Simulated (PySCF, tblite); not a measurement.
# SiHCl₃: metal-cation adducts

Aim: compute the metal-cation adducts of SiHCl₃ (`Cl[SiH](Cl)Cl`).

Programs: tblite 0.8.0 and PySCF 2.14.0, with routines of our own; each step states its level. All values are computed. Atoms count from 0.

## 1. The system as given

5 atoms, charge 0, multiplicity 1; geometry from: start built from the parent or by distance geometry.

## 2. Relaxing the molecule with GFN2-xTB

Job settings and geometry (Å):

```
{"job": {"kind": "relax", "xc": "GFN2-xTB", "basis": "xTB"}, "charge": 0, "multiplicity": 1}
Cl    -0.940600     1.718300    -0.573600
Si    -0.033700     0.006500     0.107400
Cl    -1.016800    -1.712500    -0.527500
Cl     1.929300    -0.032500    -0.654200
H      0.079000     0.025900     1.613600
```

Started as:

```bash
$ OMP_NUM_THREADS=1 python redox_run.py task.json out
```

This one command runs all jobs of the session in turn.

Log:

```text
step      E/eV     max force
  0    -435.78327    1.149
  1    -435.84090    0.933
  2    -435.92786    0.536
  3    -435.93853    0.140
  4    -435.93940    0.087
  5    -435.93997    0.087
  6    -435.94041    0.075
  7    -435.94101    0.102
  8    -435.94147    0.083
  9    -435.94167    0.036
 10    -435.94171    0.012
 11    -435.94172    0.009
```

Relaxation path:

```csv
step,energy from step 0 (eV),largest force (eV/Å)
0,0.0000,1.1491
1,-0.0576,0.9331
2,-0.1446,0.5364
3,-0.1553,0.1405
4,-0.1561,0.0866
5,-0.1567,0.0870
6,-0.1571,0.0752
7,-0.1577,0.1020
8,-0.1582,0.0831
9,-0.1584,0.0358
10,-0.1584,0.0116
11,-0.1584,0.0086
```

Close pairs (by a distance rule), those that changed most:

```csv
bond,before (Å),after (Å),change (Å)
Si1–Cl3,2.106,2.010,-0.096
Si1–Cl2,2.080,2.010,-0.069
Si1–H4,1.511,1.450,-0.060
Cl0–Si1,2.053,2.010,-0.043
```

The final coordinates are the input of the step that follows.

## 3. Harmonic vibrations with GFN2-xTB

Job settings and geometry (Å):

```
{"job": {"kind": "ir", "xc": "GFN2-xTB", "basis": "xTB"}, "charge": 0, "multiplicity": 1}
Cl    -0.933561     1.654402    -0.551463
Si     0.007751     0.002686     0.102197
Cl    -0.990881    -1.634191    -0.501698
Cl     1.877356    -0.038579    -0.635152
H      0.056580     0.021387     1.551746
```

Log:

```text
mode    cm-1     km/mol
  1     138.7      5.38
  2     139.6      5.45
  3     205.6     14.30
  4     441.2     17.63
  5     523.1     50.89
  6     524.0     52.58
  7     632.4    280.04
  8     635.9    276.71
  9    2326.7     99.14
ZPE 33.299  H(298)-E 50.690  G(298)-E -45.229 kJ/mol  S 321.71 J/(mol K)
```

Which atoms move in the most intense modes:

```csv
cm⁻¹,km/mol,atoms
140,5.5,"Cl3 39 %, Cl0 27 %, Cl2 21 %, Si1 11 %"
206,14.3,"Si1 43 %, Cl3 18 %, Cl0 18 %, Cl2 18 %"
441,17.6,"Si1 32 %, Cl2 22 %, Cl0 22 %, Cl3 22 %"
523,50.9,"Si1 61 %, Cl3 24 %, Cl0 12 %"
524,52.6,"Si1 61 %, Cl2 23 %, Cl0 13 %"
632,280.0,H4 95 %
636,276.7,H4 96 %
2327,99.1,H4 97 %
```

## 4. Relaxing the molecule at PBE0-D3(BJ)/def2-SVP

Job settings and geometry (Å):

```
{"job": {"xc": "PBE0", "basis": "def2-SVP", "d3": "d3bj", "grid": 1, "kind": "geom"}, "charge": 0, "multiplicity": 1}
Cl    -0.933561     1.654402    -0.551463
Si     0.007751     0.002686     0.102197
Cl    -0.990881    -1.634191    -0.501698
Cl     1.877356    -0.038579    -0.635152
H      0.056580     0.021387     1.551746
```

Log:

```text
step   0  E = -1669.74718332  max force = 0.014176
step   1  E = -1669.74875422  max force = 0.006025
step   2  E = -1669.74890940  max force = 0.000483
step   3  E = -1669.74891133  max force = 0.000384
optimisation converged
```

Run time: 8.6 s. Hardware: 1 thread of Arm Neoverse V1, shared host.

The steps of the relaxation:

```csv
step,energy from step 0 (eV),largest force component (eV/Å)
0,0.0000,0.7290
1,-0.0427,0.3098
2,-0.0470,0.0248
3,-0.0470,0.0197
```

Distances of close pairs at the start and the end, largest changes first:

```csv
bond,before (Å),after (Å),change (Å)
Si1–Cl2,2.010,2.044,+0.034
Cl0–Si1,2.010,2.044,+0.033
Si1–Cl3,2.010,2.042,+0.032
Si1–H4,1.450,1.476,+0.026
```

The next job starts from the end point, and lists it.

```csv
at the end point,value
point group (found at 0.08 Å tolerance),C3v
"rotational constants (GHz, main isotopes)","2.429, 2.416, 1.303"
dipole moment (D),0.98
```

## 5. Harmonic vibrations (SiHCl₃): PBE0-D3(BJ)/def2-SVP

Job settings and geometry (Å):

```
{"job": {"xc": "PBE0", "basis": "def2-SVP", "d3": "d3bj", "grid": 2, "kind": "hessian"}, "charge": 0, "multiplicity": 1}
Cl    -0.941991     1.656371    -0.632969
Si     0.003295     0.005131     0.112724
Cl    -0.982264    -1.673884    -0.510094
Cl     1.920264    -0.036592    -0.591041
H      0.017633     0.056608     1.587883
```

Log:

```text
coarse grid: 7120 points
cycle   1  E = -1669.5334906211  dE =  3.348e-01  |g| = 3.898e-01  |ddm| = 2.309e+00
cycle   2  E = -1669.5042238447  dE =  2.927e-02  |g| = 5.090e-01  |ddm| = 1.106e+00
cycle   3  E = -1669.5789723603  dE = -7.475e-02  |g| = 2.751e-02  |ddm| = 6.315e-01
cycle   4  E = -1669.5791637172  dE = -1.914e-04  |g| = 6.260e-03  |ddm| = 3.186e-02
cycle   5  E = -1669.5791740384  dE = -1.032e-05  |g| = 7.525e-04  |ddm| = 8.661e-03
cycle   6  E = -1669.5791742197  dE = -1.813e-07  |g| = 1.883e-04  |ddm| = 1.374e-03
final grid: 52536 points
cycle   7  E = -1669.7488697066  dE = -6.612e-06  |g| = 1.828e-03  |ddm| = 8.830e-03
cycle   8  E = -1669.7488700068  dE = -3.002e-07  |g| = 1.471e-03  |ddm| = 4.511e-03
cycle   9  E = -1669.7488705432  dE = -5.364e-07  |g| = 2.695e-04  |ddm| = 2.084e-03
cycle  10  E = -1669.7488705652  dE = -2.205e-08  |g| = 2.898e-05  |ddm| = 3.401e-04
cycle  11  E = -1669.7488705655  dE = -2.424e-10  |g| = 6.364e-06  |ddm| = 3.643e-05
cycle  12  E = -1669.7488705655  dE = -1.091e-11  |g| = 1.812e-06  |ddm| = 1.051e-05
converged SCF energy = -1669.7488705655

mode    cm-1
  1     172.0
  2     172.6
  3     247.5
  4     504.8
  5     616.6
  6     618.0
  7     808.2
  8     809.7
  9    2322.2
ZPE 37.512  H(298)-E 53.663  G(298)-E -39.907 kJ/mol  S 313.83 J/(mol K)
```

Run time: 44 s. Hardware: 1 thread of Arm Neoverse V1, shared host; peak memory 0.96 GiB.

Zero-point energy 37.51 kJ/mol (xTB gave 33.30).

## 6. Single point (SiHCl₃): wB97X-D3(BJ)/def2-TZVP

Geometry: PBE0-D3(BJ)/def2-SVP.

Job settings and geometry (Å):

```
{"job": {"kind": "sp", "xc": "wB97X", "basis": "def2-TZVP", "d3": "d3bj", "grid": 2}, "charge": 0, "multiplicity": 1}
Cl    -0.941991     1.656371    -0.632969
Si     0.003295     0.005131     0.112724
Cl    -0.982264    -1.673884    -0.510094
Cl     1.920264    -0.036592    -0.591041
H      0.017633     0.056608     1.587883
```

Log:

```text
coarse grid: 7120 points
cycle   1  E = -1670.8872003662  dE =  3.716e-01  |g| = 4.814e-01  |ddm| = 1.871e+00
cycle   2  E = -1670.9100456476  dE = -2.285e-02  |g| = 4.434e-01  |ddm| = 7.230e-01
cycle   3  E = -1670.9558901063  dE = -4.584e-02  |g| = 2.219e-02  |ddm| = 3.103e-01
cycle   4  E = -1670.9560756171  dE = -1.855e-04  |g| = 6.443e-03  |ddm| = 3.469e-02
cycle   5  E = -1670.9560990553  dE = -2.344e-05  |g| = 2.298e-03  |ddm| = 1.472e-02
cycle   6  E = -1670.9561007546  dE = -1.699e-06  |g| = 4.502e-04  |ddm| = 2.381e-03
final grid: 52536 points
cycle   7  E = -1670.9468341618  dE = -2.795e-05  |g| = 7.559e-03  |ddm| = 1.585e-02
cycle   8  E = -1670.9468367184  dE = -2.557e-06  |g| = 3.718e-03  |ddm| = 5.005e-03
cycle   9  E = -1670.9468380696  dE = -1.351e-06  |g| = 4.646e-04  |ddm| = 2.388e-03
cycle  10  E = -1670.9468381195  dE = -4.985e-08  |g| = 6.848e-05  |ddm| = 3.215e-04
cycle  11  E = -1670.9468381208  dE = -1.340e-09  |g| = 1.546e-05  |ddm| = 7.703e-05
converged SCF energy = -1670.9468381208
```

It took 5.5 s on 1 thread of Arm Neoverse V1, shared host; peak memory 0.56 GiB.

## 7. Relaxing the molecule with GFN2-xTB

This step treats AlCl₃HSi+, `Cl[SiH](Cl)Cl.[Al+]`.

Job settings and geometry (Å):

```
{"job": {"kind": "relax", "xc": "GFN2-xTB", "basis": "xTB"}, "charge": 1, "multiplicity": 1}
Cl    -0.925700     1.650300    -0.638300
Si    -0.007400     0.013800     0.089700
Cl    -0.964800    -1.681500    -0.506900
Cl     1.917800    -0.022000    -0.611600
H      0.014400     0.052800     1.599200
Al    -1.901400     3.650000    -1.417400
```

Log:

```text
step      E/eV     max force
  0    -452.12167    3.224
  1    -452.39099    2.041
  2    -452.71922    0.742
  3    -452.76749    0.673
  4    -452.78521    0.477
  5    -452.81472    0.426
  6    -452.82128    0.330
  7    -452.83060    0.232
  8    -452.83400    0.136
  9    -452.83523    0.130
 10    -452.83578    0.111
 11    -452.83731    0.123
 12    -452.83919    0.139
 13    -452.84076    0.106
 14    -452.84122    0.042
 15    -452.84130    0.021
 16    -452.84131    0.023
 17    -452.84138    0.029
 18    -452.84149    0.033
 19    -452.84164    0.035
 20    -452.84174    0.027
 21    -452.84178    0.016
 22    -452.84181    0.015
 23    -452.84185    0.025
 24    -452.84194    0.038
 25    -452.84209    0.042
 26    -452.84222    0.029
 27    -452.84227    0.009
```

Relaxation path:

```csv
step,energy from step 0 (eV),largest force (eV/Å)
0,0.0000,3.2244
1,-0.2693,2.0411
2,-0.5976,0.7425
3,-0.6458,0.6730
4,-0.6635,0.4770
5,-0.6931,0.4264
6,-0.6996,0.3296
7,-0.7089,0.2318
8,-0.7123,0.1362
9,-0.7136,0.1303
10,-0.7141,0.1110
11,-0.7156,0.1228
12,-0.7175,0.1387
13,-0.7191,0.1056
14,-0.7196,0.0422
15,-0.7196,0.0209
16,-0.7196,0.0229
17,-0.7197,0.0289
18,-0.7198,0.0327
19,-0.7200,0.0347
20,-0.7201,0.0266
21,-0.7201,0.0163
22,-0.7201,0.0151
23,-0.7202,0.0249
24,-0.7203,0.0379
25,-0.7204,0.0425
26,-0.7206,0.0294
27,-0.7206,0.0094
```

Distances of close pairs at the start and the end, largest changes first:

```csv
bond,before (Å),after (Å),change (Å)
Cl0–Si1,2.013,2.373,+0.360
Cl0–Al5,2.357,2.068,-0.289
Si1–Cl3,2.049,1.964,-0.086
Si1–Cl2,2.036,1.963,-0.073
Si1–H4,1.510,1.446,-0.064
```

The end geometry stands in the next job.

## 8. Harmonic vibrations with GFN2-xTB

Job settings and geometry (Å):

```
{"job": {"kind": "ir", "xc": "GFN2-xTB", "basis": "xTB"}, "charge": 1, "multiplicity": 1}
Cl    -0.949236     1.771575    -0.627095
Si     0.128693    -0.191053     0.157651
Cl    -1.053368    -1.581161    -0.565911
Cl     1.918344     0.022746    -0.621348
H     -0.039744     0.176393     1.546238
Al    -1.871953     3.464847    -1.374773
```

Log:

```text
mode    cm-1     km/mol
  1      52.7      0.03
  2      67.6      0.67
  3     116.3      0.19
  4     119.0      3.53
  5     164.6     19.27
  6     202.6     39.20
  7     482.0     60.50
  8     515.2     20.79
  9     575.6    228.36
 10     639.4    132.09
 11     643.1     59.70
 12    2362.5     52.45
ZPE 35.532  H(298)-E 58.858  G(298)-E -54.887 kJ/mol  S 381.50 J/(mol K)
```

The strongest bands and the atoms that carry them (share of the mass-weighted mode):

```csv
cm⁻¹,km/mol,atoms
165,19.3,"Si1 37 %, Cl2 24 %, Cl3 24 %"
203,39.2,Si1 75 %
482,60.5,"Al5 55 %, Cl0 41 %"
515,20.8,"Si1 37 %, Cl3 30 %, Cl2 29 %"
576,228.4,H4 96 %
639,132.1,H4 94 %
643,59.7,"Si1 64 %, Cl2 18 %, Cl3 18 %"
2362,52.5,H4 97 %
```

## 9. Optimising the geometry at PBE0-D3(BJ)/def2-SVP

This step treats AlCl3HSi+, `Cl[SiH](Cl)Cl.[Al+]`.

The job, as its differences from that of step 8:

```diff
@@ -1,2 +1,2 @@
-{"job": {"kind": "ir", "xc": "GFN2-xTB", "basis": "xTB"}, "charge": 1, "multiplicity": 1}
+{"job": {"xc": "PBE0", "basis": "def2-SVP", "d3": "d3bj", "grid": 1, "kind": "geom"}, "charge": 1, "multiplicity": 1}
 Cl    -0.949236     1.771575    -0.627095
```

Log:

```text
step   0  E = -1911.69097055  max force = 0.056809
step   1  E = -1911.71267841  max force = 0.014759
step   2  E = -1911.71216722  max force = 0.017578
step   3  E = -1911.71561700  max force = 0.004581
step   4  E = -1911.71590786  max force = 0.004715
step   5  E = -1911.71619408  max force = 0.002067
step   6  E = -1911.71640620  max force = 0.002181
step   7  E = -1911.71663696  max force = 0.001694
step   8  E = -1911.71798238  max force = 0.004253
step   9  E = -1911.71817597  max force = 0.002935
step  10  E = -1911.71863877  max force = 0.007226
step  11  E = -1911.71920900  max force = 0.003600
step  12  E = -1911.71972594  max force = 0.003424
step  13  E = -1911.72137951  max force = 0.007312
step  14  E = -1911.72214069  max force = 0.006583
step  15  E = -1911.72172909  max force = 0.014527
step  16  E = -1911.72406766  max force = 0.005665
step  17  E = -1911.72502276  max force = 0.005986
step  18  E = -1911.72566676  max force = 0.002938
step  19  E = -1911.72600396  max force = 0.001733
step  20  E = -1911.72617252  max force = 0.001711
step  21  E = -1911.72628991  max force = 0.002548
step  22  E = -1911.72632783  max force = 0.001520
step  23  E = -1911.72639777  max force = 0.001269
step  24  E = -1911.72643228  max force = 0.002211
step  25  E = -1911.72648663  max force = 0.002589
step  26  E = -1911.72652259  max force = 0.001754
step  27  E = -1911.72653212  max force = 0.000476
step  28  E = -1911.72653269  max force = 0.000458
step  29  E = -1911.72653277  max force = 0.000454
optimisation converged
```

It took 1.9 min on 1 thread of Arm Neoverse V1, shared host.

The steps of the relaxation: (the energy doesn't fall at every step)

```csv
step,energy from step 0 (eV),largest force component (eV/Å)
0,0.0000,2.9212
1,-0.5907,0.7589
2,-0.5768,0.9039
3,-0.6707,0.2356
4,-0.6786,0.2425
5,-0.6864,0.1063
6,-0.6921,0.1122
7,-0.6984,0.0871
8,-0.7350,0.2187
9,-0.7403,0.1509
10,-0.7529,0.3716
11,-0.7684,0.1851
12,-0.7825,0.1761
13,-0.8275,0.3760
14,-0.8482,0.3385
15,-0.8370,0.7470
16,-0.9006,0.2913
17,-0.9266,0.3078
18,-0.9441,0.1511
19,-0.9533,0.0891
20,-0.9579,0.0880
21,-0.9611,0.1310
22,-0.9621,0.0782
23,-0.9640,0.0653
24,-0.9650,0.1137
25,-0.9664,0.1331
26,-0.9674,0.0902
27,-0.9677,0.0245
28,-0.9677,0.0236
29,-0.9677,0.0233
```

Distances of close pairs at the start and the end, largest changes first:

```csv
bond,before (Å),after (Å),change (Å)
Cl0–Al5,2.068,2.842,+0.774
Cl0–Si1,2.373,2.096,-0.277
Si1–Cl2,1.963,2.095,+0.132
Si1–Cl3,1.964,2.003,+0.039
Si1–H4,1.446,1.470,+0.023
```

The next job starts from the end point, and lists it.

```csv
at the end point,value
point group (found at 0.08 Å tolerance),Cs
"rotational constants (GHz, main isotopes)","2.231, 1.098, 0.844"
```

## 10. Harmonic vibrations (AlCl₃HSi+): PBE0-D3(BJ)/def2-SVP

Job settings and geometry (Å):

```
{"job": {"xc": "PBE0", "basis": "def2-SVP", "d3": "d3bj", "grid": 2, "kind": "hessian"}, "charge": 1, "multiplicity": 1}
Cl     0.000261     2.231524     0.253448
Si     0.158318     0.146170     0.117667
Cl    -1.538845    -0.308986    -1.023047
Cl     1.816837    -0.332086    -0.898305
H      0.030442    -0.451426     1.454213
Al    -2.333053     2.412189    -1.359588
```

Log:

```text
coarse grid: 8744 points
cycle   1  E = -1911.4603613718  dE =  5.972e-01  |g| = 4.199e-01  |ddm| = 2.425e+00
cycle   2  E = -1911.4371491883  dE =  2.321e-02  |g| = 5.370e-01  |ddm| = 1.426e+00
cycle   3  E = -1911.5214304003  dE = -8.428e-02  |g| = 4.066e-02  |ddm| = 6.824e-01
cycle   4  E = -1911.5219117939  dE = -4.814e-04  |g| = 1.352e-02  |ddm| = 7.035e-02
cycle   5  E = -1911.5219623791  dE = -5.059e-05  |g| = 2.215e-03  |ddm| = 1.927e-02
cycle   6  E = -1911.5219636408  dE = -1.262e-06  |g| = 9.912e-04  |ddm| = 5.042e-03
final grid: 64432 points
cycle   7  E = -1911.7265132647  dE = -6.490e-06  |g| = 1.976e-03  |ddm| = 9.265e-03
cycle   8  E = -1911.7265133648  dE = -1.001e-07  |g| = 1.893e-03  |ddm| = 5.220e-03
cycle   9  E = -1911.7265143447  dE = -9.798e-07  |g| = 1.901e-04  |ddm| = 2.603e-03
cycle  10  E = -1911.7265143554  dE = -1.073e-08  |g| = 4.729e-05  |ddm| = 2.853e-04
cycle  11  E = -1911.7265143560  dE = -6.194e-10  |g| = 1.379e-05  |ddm| = 7.149e-05
cycle  12  E = -1911.7265143561  dE = -4.093e-11  |g| = 3.154e-06  |ddm| = 2.371e-05
converged SCF energy = -1911.7265143561

mode    cm-1
  1      32.7
  2      93.1
  3     156.9
  4     168.4
  5     203.1
  6     248.3
  7     485.7
  8     525.3
  9     645.6
 10     745.6
 11     791.4
 12    2365.6
ZPE 38.649  H(298)-E 60.805  G(298)-E -49.960 kJ/mol  S 371.51 J/(mol K)
```

Wall time 2.4 min (1 thread of Arm Neoverse V1, shared host); peak memory 1.4 GiB.

Zero-point energy 38.65 kJ/mol (xTB gave 35.53).

## 11. Single point (AlCl3HSi+): wB97X-D3(BJ)/def2-TZVP

Geometry: PBE0-D3(BJ)/def2-SVP.

Job settings and geometry (Å):

```
{"job": {"kind": "sp", "xc": "wB97X", "basis": "def2-TZVP", "d3": "d3bj", "grid": 2}, "charge": 1, "multiplicity": 1}
Cl     0.000261     2.231524     0.253448
Si     0.158318     0.146170     0.117667
Cl    -1.538845    -0.308986    -1.023047
Cl     1.816837    -0.332086    -0.898305
H      0.030442    -0.451426     1.454213
Al    -2.333053     2.412189    -1.359588
```

Log:

```text
coarse grid: 8744 points
cycle   1  E = -1913.0543671670  dE =  6.239e-01  |g| = 5.286e-01  |ddm| = 1.964e+00
cycle   2  E = -1913.0929278264  dE = -3.856e-02  |g| = 4.688e-01  |ddm| = 9.590e-01
cycle   3  E = -1913.1440399235  dE = -5.111e-02  |g| = 3.511e-02  |ddm| = 3.351e-01
cycle   4  E = -1913.1443958188  dE = -3.559e-04  |g| = 1.183e-02  |ddm| = 5.589e-02
cycle   5  E = -1913.1444412116  dE = -4.539e-05  |g| = 3.474e-03  |ddm| = 2.072e-02
cycle   6  E = -1913.1444465747  dE = -5.363e-06  |g| = 8.056e-04  |ddm| = 5.812e-03
final grid: 64432 points
cycle   7  E = -1913.1365644555  dE = -3.160e-05  |g| = 7.826e-03  |ddm| = 1.716e-02
cycle   8  E = -1913.1365671620  dE = -2.707e-06  |g| = 3.824e-03  |ddm| = 5.127e-03
cycle   9  E = -1913.1365685689  dE = -1.407e-06  |g| = 4.529e-04  |ddm| = 2.465e-03
cycle  10  E = -1913.1365686161  dE = -4.722e-08  |g| = 8.106e-05  |ddm| = 3.341e-04
cycle  11  E = -1913.1365686182  dE = -2.070e-09  |g| = 1.980e-05  |ddm| = 1.008e-04
converged SCF energy = -1913.1365686182
```

Run time: 11 s. Hardware: 1 thread of Arm Neoverse V1, shared host; peak memory 0.73 GiB.

## 12. Geometry optimisation with GFN2-xTB

This step treats Cl₃HLiSi+, `Cl[SiH](Cl)Cl.[Li+]`.

Job settings and geometry (Å):

```
{"job": {"kind": "relax", "xc": "GFN2-xTB", "basis": "xTB"}, "charge": 1, "multiplicity": 1}
Cl    -0.925700     1.650300    -0.638300
Si    -0.007400     0.013800     0.089700
Cl    -0.964800    -1.681500    -0.506900
Cl     1.917800    -0.022000    -0.611600
H      0.014400     0.052800     1.599200
Li    -1.931200     3.712600    -1.441700
```

Log:

```text
step      E/eV     max force
  0    -432.87777    2.230
  1    -432.99049    1.413
  2    -433.10692    0.685
  3    -433.12623    0.657
  4    -433.16477    0.522
  5    -433.19476    0.508
  6    -433.20905    0.529
  7    -433.22872    0.451
  8    -433.23949    0.410
  9    -433.25443    0.410
 10    -433.26372    0.247
 11    -433.26731    0.043
 12    -433.26740    0.031
 13    -433.26746    0.032
 14    -433.26760    0.043
 15    -433.26779    0.050
 16    -433.26795    0.045
 17    -433.26802    0.022
 18    -433.26805    0.022
 19    -433.26809    0.026
 20    -433.26818    0.045
 21    -433.26835    0.074
 22    -433.26862    0.085
 23    -433.26884    0.058
 24    -433.26894    0.020
 25    -433.26897    0.019
 26    -433.26900    0.022
 27    -433.26907    0.037
 28    -433.26916    0.042
 29    -433.26926    0.031
 30    -433.26931    0.019
 31    -433.26934    0.019
 32    -433.26936    0.022
 33    -433.26939    0.019
 34    -433.26941    0.009
```

The steps of the relaxation: (not every step is listed)

```csv
step,energy from step 0 (eV),largest force (eV/Å)
0,0.0000,2.2300
1,-0.1127,1.4128
2,-0.2292,0.6848
3,-0.2485,0.6571
4,-0.2870,0.5221
5,-0.3170,0.5080
6,-0.3313,0.5293
7,-0.3510,0.4508
8,-0.3617,0.4104
10,-0.3859,0.2467
12,-0.3896,0.0312
14,-0.3898,0.0425
16,-0.3902,0.0446
18,-0.3903,0.0216
20,-0.3904,0.0453
22,-0.3909,0.0846
24,-0.3912,0.0199
26,-0.3912,0.0221
28,-0.3914,0.0421
29,-0.3915,0.0310
30,-0.3915,0.0186
31,-0.3916,0.0187
32,-0.3916,0.0220
33,-0.3916,0.0192
34,-0.3916,0.0094
```

Close pairs (by a distance rule), those that changed most:

```csv
bond,before (Å),after (Å),change (Å)
Cl0–Li5,2.431,2.093,-0.338
Cl0–Si1,2.013,2.156,+0.143
Si1–Cl3,2.049,1.973,-0.076
Si1–Cl2,2.036,1.973,-0.063
Si1–H4,1.510,1.449,-0.061
```

The next job starts from the end point, and lists it.

## 13. Vibrational analysis with GFN2-xTB

Job settings and geometry (Å):

```
{"job": {"kind": "ir", "xc": "GFN2-xTB", "basis": "xTB"}, "charge": 1, "multiplicity": 1}
Cl    -0.919984     1.716289    -0.547197
Si     0.067380    -0.079454     0.121918
Cl    -1.055703    -1.538937    -0.587166
Cl     1.880470     0.056377    -0.644482
H     -0.040964     0.173070     1.545103
Li    -1.828234     3.398636    -1.397760
```

Log:

```text
mode    cm-1     km/mol
  1      55.9     47.04
  2      67.4     55.81
  3     133.5     16.63
  4     135.3     10.38
  5     194.9     21.11
  6     302.7     30.20
  7     477.0    218.40
  8     510.0     20.08
  9     587.0    211.63
 10     611.5     98.56
 11     672.8    124.33
 12    2327.7     54.33
ZPE 36.341  H(298)-E 58.997  G(298)-E -51.091 kJ/mol  S 369.24 J/(mol K)
```

Which atoms move in the most intense modes:

```csv
cm⁻¹,km/mol,atoms
56,47.0,"Li5 72 %, Cl3 11 %, Cl2 10 %"
67,55.8,"Li5 64 %, Cl0 28 %"
303,30.2,"Si1 61 %, Cl0 28 %"
477,218.4,"Li5 72 %, Cl0 18 %"
587,211.6,H4 96 %
612,98.6,"Si1 65 %, Cl3 17 %, Cl2 17 %"
673,124.3,H4 94 %
2328,54.3,H4 97 %
```

[end of part 1 of 3]
